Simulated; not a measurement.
# K3GaCl6: the cost of one run

Computed with an electronic-structure code (DFT PBE, scalar-relativistic, plane waves, PAW, unless a step's input says otherwise).

1 further run of the same task is left out (it didn't finish).

### Step 1. The system as given

It takes space group Fm-3m (No. 225, cubic). Conventional cell: a = 10.688 Å, b = 10.688 Å, c = 10.688 Å, α = 90.00°, β = 90.00°, γ = 90.00°. K (site symmetry -43m) is surrounded by 12 Cl at 3.79 Å. Around K (site symmetry m-3m) lie 6 Cl at 2.96 Å. Ga (site symmetry m-3m) is surrounded by 6 Cl at 2.39 Å. Cl (site symmetry 4mm) has 1 Ga at 2.39 Å and 1 K at 2.96 Å as nearest neighbours.

Coordinates:

```
CELL_PARAMETERS angstrom
0.00000 5.34418 5.34418
5.34418 0.00000 5.34418
5.34418 5.34418 0.00000
ATOMIC_POSITIONS crystal
K 0.75000 0.75000 0.75000
K 0.25000 0.25000 0.25000
K 0.50000 0.50000 0.50000
Ga 0.00000 0.00000 0.00000
Cl 0.77650 0.22350 0.22350
Cl 0.22350 0.22350 0.77650
Cl 0.22350 0.77650 0.77650
Cl 0.22350 0.77650 0.22350
Cl 0.77650 0.22350 0.77650
Cl 0.77650 0.77650 0.22350
```

It goes back to an entry of the Materials Project, which need not be the stable form.

This cell was relaxed beforehand with the same method: volume 30.53 Å³/atom, gap on the mesh 3.33 eV.

### Step 2. The reference cell

The reference gives a free energy of -14889.2189 eV, pressure 0.03 GPa, largest force 0.002 eV/Å and gap on the mesh 3.33 eV. It was computed beforehand with the settings of the runs below.

### Step 3. The scan: a frozen normal mode

Mode 4 of the phonon run on this cell, counted from the lowest, is frozen in: each atom moves by x times its row below, so x is the largest displacement.

```
atom     ux      uy     uz
  K1  0.000   1.000  0.000
  K2  0.000   1.000  0.000
  K3  0.000  -0.084  0.000
 Ga4  0.000  -0.200  0.000
 Cl5  0.000  -0.325  0.000
 Cl6  0.000  -0.325  0.000
 Cl7  0.000  -0.325  0.000
 Cl8  0.000  -0.209  0.000
 Cl9  0.000  -0.209  0.000
Cl10  0.000  -0.325  0.000
```

### Step 4. At x = -0.400 Å

File input.yaml:

```yaml
crystal:
  lattice:
    - [0.0, 5.3441789107, 5.3441789107]
    - [5.3441789107, 0.0, 5.3441789107]
    - [5.3441789107, 5.3441789107, 0.0]
  atoms:
    - { symbol: K, position: [0.7125761032, 0.7874238968, 0.7125761032] }
    - { symbol: K, position: [0.2125761032, 0.2874238968, 0.2125761032] }
    - { symbol: K, position: [0.5031389423, 0.4968610577, 0.5031389423] }
    - { symbol: Ga, position: [0.0074851682, -0.0074851682, 0.0074851682] }
    - { symbol: Cl, position: [0.7886820257, 0.2113179743, 0.2356784877] }
    - { symbol: Cl, position: [0.2356784877, 0.2113179743, 0.7886820257] }
    - { symbol: Cl, position: [0.2356784877, 0.7643215123, 0.7886820257] }
    - { symbol: Cl, position: [0.2313211562, 0.7686788438, 0.2313211562] }
    - { symbol: Cl, position: [0.7843246942, 0.2156753058, 0.7843246942] }
    - { symbol: Cl, position: [0.7886820257, 0.7643215123, 0.2356784877] }
basis:
  ecutwfc: 420
kpoints:
  mp_grid: { grid: [4, 4, 4] }
hamiltonian:
  xc: pbe
scf:
  occupations: { method: gaussian, width: 0.05 }
output:
  forces: true
  stress: true
  eigenvalues: true
```

Started as:

```sh
> dft run input.yaml --threads 2 --pin off --max-ram 5120MiB --backend cpu --events-out ev --progress --plain --runs-dir out
```

What time and memory should one allow on 2 threads of Arm Neoverse V2, shared host?

About 7 s, with a peak of 0.56 GiB.
